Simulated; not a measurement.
**Alloy of MgO and CdO (8 of 32 Mg sites exchanged), 64 atoms**

How does this alloy cell relax, and what gap do PBEsol and HSE06 give?

Program: an electronic-structure code, PAW, plane waves. These are calculated values, not measurements.

## 1. The system as built

64 atoms (32 O, 8 Cd, 24 Mg); a = 8.667 Å, b = 8.667 Å, c = 8.667 Å, α = 90.00°, β = 90.00°, γ = 90.00°. All atoms were shaken off their sites by about 0.02 Å along each axis.

Steps to follow: (2) PBEsol cell relaxation at the single k point (¼, ¼, ¼), on 1 × NVIDIA GB300 Max-Q with 8 threads of Arm Neoverse-V2; (3) HSE06 single point at the Γ point alone, on 1 × NVIDIA GB300 Max-Q with 8 threads of Arm Neoverse-V2.

## 2. Relaxing cell and atoms with PBEsol

in.yaml

```yaml
crystal:
  lattice:
    - [8.666893, 0.000000, 0.000000]
    - [0.000000, 8.666893, 0.000000]
    - [0.000000, 0.000000, 8.666893]
  atoms:
    - { symbol: O, position: [0.253599, 0.001708, 0.002025] }
    - { symbol: O, position: [0.245589, 0.002313, 0.500401] }
    - { symbol: O, position: [0.249768, 0.503793, 0.995854] }
    - { symbol: O, position: [0.246873, 0.496670, 0.497354] }
    - { symbol: O, position: [0.749205, 0.996363, 0.000775] }
    - { symbol: O, position: [0.751098, 0.999424, 0.500315] }
    - { symbol: O, position: [0.751414, 0.501735, 0.997930] }
    - { symbol: O, position: [0.750405, 0.501972, 0.501734] }
    - { symbol: O, position: [0.000507, 0.254232, 0.998111] }
    - { symbol: O, position: [0.999539, 0.246761, 0.500332] }
    - { symbol: O, position: [0.000442, 0.750781, 0.996591] }
    - { symbol: O, position: [0.003407, 0.748409, 0.499237] }
    - { symbol: O, position: [0.501089, 0.247339, 0.002916] }
    - { symbol: O, position: [0.497372, 0.248329, 0.498860] }
    - { symbol: O, position: [0.505006, 0.750376, 0.003935] }
    - { symbol: O, position: [0.500270, 0.751728, 0.500760] }
    - { symbol: O, position: [0.997155, 0.996383, 0.249500] }
    - { symbol: O, position: [0.994932, 0.998633, 0.752473] }
    - { symbol: O, position: [0.996301, 0.495735, 0.248586] }
    - { symbol: O, position: [0.999557, 0.498759, 0.747698] }
    - { symbol: O, position: [0.497702, 0.000166, 0.254093] }
    - { symbol: O, position: [0.502865, 0.002810, 0.748743] }
    - { symbol: O, position: [0.503679, 0.497879, 0.246443] }
    - { symbol: O, position: [0.498010, 0.505025, 0.750718] }
    - { symbol: O, position: [0.247560, 0.247841, 0.248793] }
    - { symbol: O, position: [0.250218, 0.246394, 0.752423] }
    - { symbol: O, position: [0.251399, 0.746726, 0.251967] }
    - { symbol: O, position: [0.246361, 0.751208, 0.748302] }
    - { symbol: O, position: [0.751591, 0.249917, 0.248219] }
    - { symbol: O, position: [0.748606, 0.251452, 0.753207] }
    - { symbol: O, position: [0.749346, 0.750704, 0.251231] }
    - { symbol: O, position: [0.749840, 0.748590, 0.752959] }
    - { symbol: Cd, position: [0.999544, 0.002218, 0.999743] }
    - { symbol: Cd, position: [0.997633, 0.500840, 0.500587] }
    - { symbol: Cd, position: [0.501736, 0.997626, 0.001909] }
    - { symbol: Cd, position: [0.751155, 0.251310, 0.501270] }
    - { symbol: Cd, position: [0.748344, 0.000086, 0.250585] }
    - { symbol: Cd, position: [0.999425, 0.254475, 0.248030] }
    - { symbol: Cd, position: [0.996482, 0.749947, 0.252200] }
    - { symbol: Cd, position: [0.999472, 0.747938, 0.750104] }
    - { symbol: Mg, position: [0.000665, 0.004335, 0.500243] }
    - { symbol: Mg, position: [0.998533, 0.500197, 0.005431] }
    - { symbol: Mg, position: [0.498737, 0.002143, 0.502683] }
    - { symbol: Mg, position: [0.500696, 0.497944, 0.997102] }
    - { symbol: Mg, position: [0.495060, 0.502293, 0.500658] }
    - { symbol: Mg, position: [0.249777, 0.248982, 0.999063] }
    - { symbol: Mg, position: [0.249226, 0.248983, 0.495912] }
    - { symbol: Mg, position: [0.247401, 0.750884, 0.003331] }
    - { symbol: Mg, position: [0.248790, 0.748490, 0.499249] }
    - { symbol: Mg, position: [0.749134, 0.248763, 0.003734] }
    - { symbol: Mg, position: [0.751984, 0.748189, 0.998379] }
    - { symbol: Mg, position: [0.752115, 0.746809, 0.498487] }
    - { symbol: Mg, position: [0.251467, 0.999362, 0.254375] }
    - { symbol: Mg, position: [0.247748, 0.002290, 0.753112] }
    - { symbol: Mg, position: [0.248344, 0.501771, 0.247290] }
    - { symbol: Mg, position: [0.249257, 0.499149, 0.748755] }
    - { symbol: Mg, position: [0.748182, 0.999280, 0.748880] }
    - { symbol: Mg, position: [0.752731, 0.496225, 0.251246] }
    - { symbol: Mg, position: [0.749400, 0.497976, 0.748483] }
    - { symbol: Mg, position: [0.999057, 0.248935, 0.752010] }
    - { symbol: Mg, position: [0.497083, 0.248350, 0.251652] }
    - { symbol: Mg, position: [0.495765, 0.252444, 0.749159] }
    - { symbol: Mg, position: [0.500057, 0.748092, 0.246441] }
    - { symbol: Mg, position: [0.501291, 0.751566, 0.750689] }
  symmetry: { detect: false }
kpoints:
  mp_grid: { grid: [1, 1, 1], shift: [0.25, 0.25, 0.25] }
hamiltonian:
  xc: pbesol
scf:
  occupations: { method: fermi_dirac, width: 0.01 }
relax:
  f_tol: 0.03
  max_steps: 80
  escape_saddle: false
  adjacent_minimum: "off"
  cell: { fix: [shape] }
output:
  forces: true
  eigenvalues: true
  populations: true
```

The program printed:

```text
Pseudopotentials: kind: paw
Functional definition: PBEsol
  exchange = pbesol_x
  correlation = pbesol_c
Crystal: 64 atoms, lattice volume = 651.014 Å³
Basis set: ecut = 420 eV, 12797 PW (Γ), exchange–correlation on 120×120×120 points (8 copies of the dense FFT grid, shifted against one another)
Bands: 360, of which v1, the nominal top of the filled ones, is band 296 counted from 1 (295 counted from 0)
Symmetry: 1 space group operations
k-points: 1
Non-local potential: O, projectors of the file, l = 0: 2, l = 1: 2, l = 2: 1
Non-local potential: Cd, projectors of the file, l = 0: 3, l = 1: 2, l = 2: 2, l = 3: 1
Non-local potential: Mg, projectors of the file, l = 0: 3, l = 1: 2, l = 2: 1
PAW form: soft (Blöchl's): semilocal exchange-correlation on the pseudo side does not see the compensation charge
PAW frozen core: O, regenerated for the run's functional, and the local potential with it (the file was generated under x = pbe(κ = 0.804, μ = 0.2195149727645171), c = pbe(β = 0.06672455060314922))
PAW frozen core: Cd, regenerated for the run's functional, and the local potential with it (the file was generated under x = pbe(κ = 0.804, μ = 0.2195149727645171), c = pbe(β = 0.06672455060314922))
PAW frozen core: Mg, regenerated for the run's functional, and the local potential with it (the file was generated under x = pbe(κ = 0.804, μ = 0.2195149727645171), c = pbe(β = 0.06672455060314922))
PAW one-centre angular grid: O, 110 points (default); XC on 64 Gauss nodes
PAW one-centre angular grid: Cd, 590 points (default); XC on 64 Gauss nodes
PAW one-centre angular grid: Mg, 110 points (default); XC on 64 Gauss nodes
Initial density: superposition of atomic densities (neutral atoms: chi_scale 0, normalization atom), corrected by the library's trained network
Initial wavefunctions: pseudopotential atomic-orbital guess
Functional: x = pbesol(κ = 0.804, μ = 0.12345679012345678), c = pbesol(β = 0.046)
SCF iter   1: F=—  HF=-129368.724730 eV  |F-HF|=—  |Δ(HF+E_count)|=         —  Δρ=1.43e-2  dr2=1.10e0  ethr=1.77e-3  ⟨swp⟩=6.0  Hψ=1308  notcnv=0
preconditioner: auto → Resta (q_TF=auto, 2.685 Å⁻¹)  ε∞=4.3  [insulator: Δε(μ)=3.036 eV  Ē_g=14.777 eV  σ=0.010 eV  W_gap=1.00  n_scr=202 (ndim 8)  ℏωp=26.7 eV  f_vac=0.000  D(μ)=0.00/eV (n_scr^D=0)  ε∞_Penn≈4.3]
SCF iter   2: F=—  HF=-129368.444390 eV  |F-HF|=—  |Δ(HF+E_count)|=   2.80e-1  Δρ=4.91e-3  dr2=1.70e-1  ethr=1.86e-4  ⟨swp⟩=3.0  Hψ=585  notcnv=0  defer=56
SCF iter   3: F=—  HF=-129368.405700 eV  |F-HF|=—  |Δ(HF+E_count)|=   3.87e-2  Δρ=1.01e-3  dr2=7.94e-3  ethr=2.88e-5  ⟨swp⟩=2.0  Hψ=479  notcnv=0  defer=56
SCF iter   4: F=—  HF=-129368.407681 eV  |F-HF|=—  |Δ(HF+E_count)|=   1.98e-3  Δρ=2.03e-4  dr2=3.92e-4  ethr=1.34e-6  ⟨swp⟩=2.0  Hψ=480  notcnv=0  defer=56
SCF iter   5: F=—  HF=-129368.399466 eV  |F-HF|=—  |Δ(HF+E_count)|=   8.22e-3  Δρ=7.55e-5  dr2=6.38e-5  ethr=6.62e-8  ⟨swp⟩=2.0  Hψ=569  notcnv=0  defer=56
SCF iter   6: F=—  HF=-129368.397559 eV  |F-HF|=—  |Δ(HF+E_count)|=   1.91e-3  Δρ=2.69e-5  dr2=3.57e-6  ethr=1.08e-8  ⟨swp⟩=2.0  Hψ=648  notcnv=0  defer=56
SCF iter   7: F=—  HF=-129368.397559 eV  |F-HF|=—  |Δ(HF+E_count)|=   2.57e-7  Δρ=6.58e-6  dr2=2.63e-7  ethr=6.03e-10  ⟨swp⟩=2.0  Hψ=600  notcnv=0  defer=56
SCF iter   8: F=-129368.397559 eV  HF=-129368.397559 eV  |F-HF|=1.51e-9  |Δ(HF+E_count)|=   2.15e-8  Δρ=1.48e-6  dr2=1.23e-8  ethr=1.69e-11  ⟨swp⟩=9.0  Hψ=1656  notcnv=0
SCF 1 converged in 8 iterations: F = -129368.397559 eV  dr2 = 1.23e-8
relax step   1: F+E_penalty+E_count = -129368.39755883 eV  Δ(F+E_penalty+E_count) = +0.000e0 eV  max|allowed force component| = 2.323e0 eV/Å  Δτ_max = 0.0000 Å  P = +6.863 GPa  Ω = 651.014 Å³  fix = [alpha, beta, gamma, b/a, c/a]  reactions: b/a +0.031, c/a -0.139 GPa; alpha +0.058, beta +0.297, gamma +0.243 GPa/rad  (8 SCF iters, dr2 threshold 1.00e-7 eV, accepted)
[... 1 line left out ...]
[... 58 lines left out ...]
  atom  31  O      0.00107081     0.00043389     0.00009640
  atom  32  O      0.00065922    -0.00020301    -0.00007590
  atom  33  Cd    -0.00033166     0.00077474    -0.00127752
  atom  34  Cd     0.00026796    -0.00028435     0.00064420
  atom  35  Cd     0.00064953     0.00025163     0.00022981
  atom  36  Cd     0.00027646    -0.00004573    -0.00000743
  atom  37  Cd    -0.00050343    -0.00028489     0.00048799
  atom  38  Cd     0.00108292     0.00035929    -0.00083841
  atom  39  Cd     0.00006749     0.00058595     0.00027639
  atom  40  Cd     0.00002441    -0.00003702     0.00029593
  atom  41  Mg     0.00023658     0.00076793    -0.00017517
  atom  42  Mg     0.00050424    -0.00031225     0.00035603
  atom  43  Mg    -0.00015103     0.00004716     0.00001445
  atom  44  Mg    -0.00014720     0.00005291     0.00015476
  atom  45  Mg    -0.00039017     0.00000237     0.00008703
  atom  46  Mg     0.00016696     0.00024382     0.00000589
  atom  47  Mg    -0.00020733    -0.00043559    -0.00023662
  atom  48  Mg     0.00025953    -0.00037447     0.00025765
  atom  49  Mg     0.00044205     0.00013220     0.00002480
  atom  50  Mg     0.00077318     0.00086550     0.00050383
  atom  51  Mg    -0.00029664    -0.00054529    -0.00027736
  atom  52  Mg    -0.00036452    -0.00018153     0.00026415
  atom  53  Mg     0.00035292    -0.00023309     0.00009915
  atom  54  Mg    -0.00029079     0.00011770    -0.00046468
  atom  55  Mg     0.00076040     0.00045579     0.00007266
  atom  56  Mg     0.00025418    -0.00024016     0.00010511
  atom  57  Mg     0.00037992     0.00040052    -0.00018649
  atom  58  Mg     0.00012339    -0.00027318     0.00040983
  atom  59  Mg     0.00025963     0.00019341     0.00047368
  atom  60  Mg     0.00023788     0.00005430     0.00006148
  atom  61  Mg    -0.00012056     0.00023252     0.00036270
  atom  62  Mg    -0.00044029     0.00038153     0.00016837
  atom  63  Mg     0.00000092     0.00010050    -0.00009984
  atom  64  Mg     0.00025810     0.00000306    -0.00004369
  max |Σ_I F_I| component: 7.55e-5 eV/Å
--- Stress (GPa, compression-positive) ---
        0.025642      -0.218534       0.016135
       -0.218534      -0.002953      -0.535294
        0.016135      -0.535294      -0.019627
  P = ⅓ Tr σ = 0.0010 GPa (0.010 kbar)
--- Band table (eV) ---
[... 1 line left out ...]
--- Relaxed structure (6 steps of the walk, 6 accepted, 2 SCFs on fresh bases) ---
  F+E_penalty+E_count = -129372.83812393 eV   max|allowed force component| = 1.278e-3 eV/Å   (the final SCF, on the basis selected at the relaxed cell)
  cell:  # Å, volume = 665.2852 Å³
    - [8.729766171151198, -4.6380121701545205e-143, 5.0025078139904125e-143]
    - [-4.6380121701545205e-143, 8.729766171151198, -2.8624306038941837e-143]
    - [5.0025078139904125e-143, -2.8624306038941837e-143, 8.729766171151198]
  atoms:
    - { symbol: O, position: [0.24915157258243717, -0.002127357838618291, 0.0003449102920815287] }
    - { symbol: O, position: [0.2528055282989716, -0.002117557670652305, 0.5035842817038044] }
[... 62 atoms left out; the next input holds them all, rounded ...]
--- Löwdin populations: 64 sites ---
  site symbol       q [e]
     0      O      7.2812
     1      O      7.3624
     2      O      7.3598
     3      O      7.3245
     4      O      7.2563
     5      O      7.2983
     6      O      7.3641
     7      O      7.2966
     8      O      7.3082
     9      O      7.2760
    10      O      7.2647
    11      O      7.2607
    12      O      7.3321
    13      O      7.3274
    14      O      7.3343
    15      O      7.3639
    16      O      7.2428
    17      O      7.3105
    18      O      7.2594
    19      O      7.3015
    20      O      7.3041
    21      O      7.3331
    22      O      7.3637
    23      O      7.3605
    24      O      7.3331
    25      O      7.3583
    26      O      7.3362
    27      O      7.3309
    28      O      7.2767
    29      O      7.3278
    30      O      7.3062
    31      O      7.3342
    32     Cd     18.6234
    33     Cd     18.6327
    34     Cd     18.6196
    35     Cd     18.6354
    36     Cd     18.6354
    37     Cd     18.6241
    38     Cd     18.6109
    39     Cd     18.6218
    40     Mg      8.4795
    41     Mg      8.4775
    42     Mg      8.4830
    43     Mg      8.4815
    44     Mg      8.4824
    45     Mg      8.4909
    46     Mg      8.4847
    47     Mg      8.4912
    48     Mg      8.4902
    49     Mg      8.4856
    50     Mg      8.4905
    51     Mg      8.4863
    52     Mg      8.4853
    53     Mg      8.4911
    54     Mg      8.4914
    55     Mg      8.4909
    56     Mg      8.4864
    57     Mg      8.4855
    58     Mg      8.4912
    59     Mg      8.4787
    60     Mg      8.4839
    61     Mg      8.4887
    62     Mg      8.4831
    63     Mg      8.4824
  spilling = 0.008861 (of n_electrons = 592.000000)
```

Run time: 9.6 s. Hardware: 1 × NVIDIA GB300 Max-Q with 8 threads of Arm Neoverse-V2, shared host; peak host memory 1.9 GiB.

Step by step (solves on a freshly chosen basis count as rows, and their energies jump a little):

```tsv
accepted step	energy change (eV)	largest force component (eV/Å)	SCF cycles	pressure (GPa)
1	0.000	2.323	8	6.86
2	-3.596	0.784	6	0.00
3	-4.322	0.291	6	-0.46
4	-4.380	0.035	6	0.06
5	-4.380	0.004	6	0.00
6	-4.438	0.004	6	0.14
7	-4.435	0.001	6	0.00
8	-4.440	0.001	6	0.00
```

Largest shifts, less the median shift:

```tsv
atom	shift (Å)	dx	dy	dz
O17	0.249	0.172	0.056	0.172
O29	0.235	-0.163	0.112	-0.127
O10	0.198	0.140	-0.064	0.124
O31	0.192	-0.150	-0.112	-0.043
O18	0.191	0.062	0.136	-0.119
O28	0.159	0.156	-0.010	0.031
O6	0.158	-0.014	-0.115	0.107
O13	0.153	-0.028	0.144	-0.045
```

|  | before | after | change |
| --- | --- | --- | --- |
| a (Å) | 8.667 | 8.730 | +0.73 % |
| b (Å) | 8.667 | 8.730 | +0.73 % |
| c (Å) | 8.667 | 8.730 | +0.73 % |
| volume (Å³/atom) | 10.172 | 10.395 | +2.19 % |

Bonds in the relaxed cell, counted within a distance cut:

```tsv
pair	count	mean (Å)	spread (Å)	least	most
Cd–O	48	2.275	0.056	2.165	2.363
Mg–O	144	2.154	0.063	2.031	2.316
```

Top filled level 9.794 eV, lowest empty level 12.650 eV: 2.86 eV apart at the single k point (¼, ¼, ¼).

## 3. HSE06 on the final geometry

in.yaml

```yaml
crystal:
  lattice:
    - [8.729766, 0.000000, 0.000000]
    - [0.000000, 8.729766, 0.000000]
    - [0.000000, 0.000000, 8.729766]
  atoms:
    - { symbol: O, position: [0.249152, 0.997873, 0.000345] }
    - { symbol: O, position: [0.252806, 0.997882, 0.503584] }
    - { symbol: O, position: [0.250858, 0.500324, 0.999633] }
    - { symbol: O, position: [0.260808, 0.502505, 0.500394] }
    - { symbol: O, position: [0.750400, 0.993653, 0.985909] }
    - { symbol: O, position: [0.749192, 0.985973, 0.512696] }
    - { symbol: O, position: [0.746540, 0.501272, 0.997148] }
    - { symbol: O, position: [0.736800, 0.512900, 0.500560] }
    - { symbol: O, position: [0.000681, 0.262142, 0.987592] }
    - { symbol: O, position: [0.015231, 0.239097, 0.514614] }
    - { symbol: O, position: [0.998573, 0.733695, 0.999180] }
    - { symbol: O, position: [0.003120, 0.763053, 0.501553] }
    - { symbol: O, position: [0.497515, 0.263485, 0.997821] }
    - { symbol: O, position: [0.488874, 0.251292, 0.501122] }
    - { symbol: O, position: [0.498271, 0.735582, 0.999500] }
    - { symbol: O, position: [0.497850, 0.749609, 0.500619] }
    - { symbol: O, position: [0.016516, 0.002455, 0.269269] }
    - { symbol: O, position: [0.001740, 0.013915, 0.738954] }
    - { symbol: O, position: [0.998537, 0.498345, 0.236820] }
    - { symbol: O, position: [0.999211, 0.486352, 0.759624] }
    - { symbol: O, position: [0.488727, 0.001560, 0.266060] }
    - { symbol: O, position: [0.498615, 0.002736, 0.737193] }
    - { symbol: O, position: [0.497350, 0.499249, 0.250926] }
    - { symbol: O, position: [0.498611, 0.497631, 0.748577] }
    - { symbol: O, position: [0.263275, 0.252195, 0.247941] }
    - { symbol: O, position: [0.254317, 0.250292, 0.752943] }
    - { symbol: O, position: [0.264429, 0.748406, 0.249532] }
    - { symbol: O, position: [0.263898, 0.749785, 0.751893] }
    - { symbol: O, position: [0.732588, 0.262375, 0.233756] }
    - { symbol: O, position: [0.744695, 0.251029, 0.761516] }
    - { symbol: O, position: [0.731861, 0.737525, 0.246428] }
    - { symbol: O, position: [0.733704, 0.746714, 0.751413] }
    - { symbol: Cd, position: [0.000410, 0.000957, 0.999067] }
    - { symbol: Cd, position: [0.000286, 0.500329, 0.500869] }
    - { symbol: Cd, position: [0.499056, 0.000110, 0.000263] }
    - { symbol: Cd, position: [0.748796, 0.249560, 0.501411] }
    - { symbol: Cd, position: [0.747939, 0.998364, 0.251920] }
    - { symbol: Cd, position: [0.001476, 0.250699, 0.249096] }
    - { symbol: Cd, position: [0.999668, 0.749762, 0.250086] }
    - { symbol: Cd, position: [0.998866, 0.750439, 0.750610] }
    - { symbol: Mg, position: [0.006614, 0.000452, 0.506175] }
    - { symbol: Mg, position: [0.999634, 0.497451, 0.996939] }
    - { symbol: Mg, position: [0.495629, 0.998280, 0.502679] }
    - { symbol: Mg, position: [0.497937, 0.499477, 0.998779] }
    - { symbol: Mg, position: [0.497388, 0.501267, 0.500570] }
    - { symbol: Mg, position: [0.252532, 0.255307, 0.998238] }
    - { symbol: Mg, position: [0.254051, 0.248733, 0.502981] }
    - { symbol: Mg, position: [0.255019, 0.744483, 0.000018] }
    - { symbol: Mg, position: [0.256759, 0.751410, 0.501023] }
    - { symbol: Mg, position: [0.745799, 0.258791, 0.995493] }
    - { symbol: Mg, position: [0.742598, 0.741895, 0.996766] }
    - { symbol: Mg, position: [0.740295, 0.749495, 0.503367] }
    - { symbol: Mg, position: [0.254796, 0.999783, 0.256025] }
    - { symbol: Mg, position: [0.253344, 0.001956, 0.747153] }
    - { symbol: Mg, position: [0.256359, 0.500140, 0.247990] }
    - { symbol: Mg, position: [0.254214, 0.498045, 0.751783] }
    - { symbol: Mg, position: [0.746087, 0.000109, 0.748064] }
    - { symbol: Mg, position: [0.740700, 0.501703, 0.244460] }
    - { symbol: Mg, position: [0.743686, 0.499471, 0.752978] }
    - { symbol: Mg, position: [0.003201, 0.250052, 0.752246] }
    - { symbol: Mg, position: [0.495921, 0.254560, 0.250529] }
    - { symbol: Mg, position: [0.497432, 0.252122, 0.749765] }
    - { symbol: Mg, position: [0.497245, 0.744937, 0.252381] }
    - { symbol: Mg, position: [0.498511, 0.747003, 0.748437] }
kpoints:
  mp_grid: { grid: [1, 1, 1] }
hamiltonian:
  xc: hse06
scf:
  occupations: { method: fermi_dirac, width: 0.01 }
output:
  forces: true
  eigenvalues: true
  populations: true
  eigenstates: { kpoints: [[0, 0, 0]], e_range: [-6.0, 6.0], localisation: true }
```

Only the run's report was kept, not its log:

```tsv
item	value
plane waves	13037
k points	1
bands	360
electrons	592
SCF iterations	16
outer exchange loops	2
free energy (eV)	-130458.3916
E at zero smearing (eV)	-130458.3916
Fermi energy (eV)	10.744
largest force (eV/Å)	0.159 on atom 50
```

Run time: 19 s. Hardware: 1 × NVIDIA GB300 Max-Q with 8 threads of Arm Neoverse-V2, shared host; peak host memory 3.2 GiB.

At the Γ point alone the filled levels end at 9.074 eV and the empty ones begin at 12.414 eV, a spacing of 3.34 eV.

Frontier states and how far they spread:

```tsv
level (eV)	spin	filling	atoms sharing it	main element	its share	largest atom
-0.34	both	2.00	10.3	O	0.78	O1 (0.19)
0.00	both	2.00	11.4	O	0.77	O12 (0.13)
3.34	both	0.00	49.2	O	0.50	–
```

On these atoms HSE06 leaves forces up to 0.16 eV/Å (on Mg50), as they were relaxed at another level of theory (and may have been on other k points).

## 4. Summary of results

```
             level         time   k points  top filled to lowest empty (eV)
PBEsol, relaxation  9.6 s (GPU)  (¼, ¼, ¼)                             2.86
             HSE06   19 s (GPU)          Γ                             3.34
```

```
     quantity                                                                      value
   relaxation                                           8 recorded steps, 4.44 eV gained
largest shift                                                               0.25 Å (O17)
 relaxed cell  a = 8.730 Å, b = 8.730 Å, c = 8.730 Å, α = 90.00°, β = 90.00°, γ = 90.00°
   mean bonds                                                   Cd–O 2.275, Mg–O 2.154 Å
```

**Reading.** Relaxation gains 4.44 eV, with shifts up to 0.25 Å (O17), while the volume changes by +2.2 %. The mean lengths of the listed bonds run from Mg–O 2.15 Å to Cd–O 2.28 Å. The relaxation ran on other k points, so part of any difference from the later rows can come from the mesh. With one k point the spacing samples only the states that fold onto it, so it can exceed the gap over the zone.
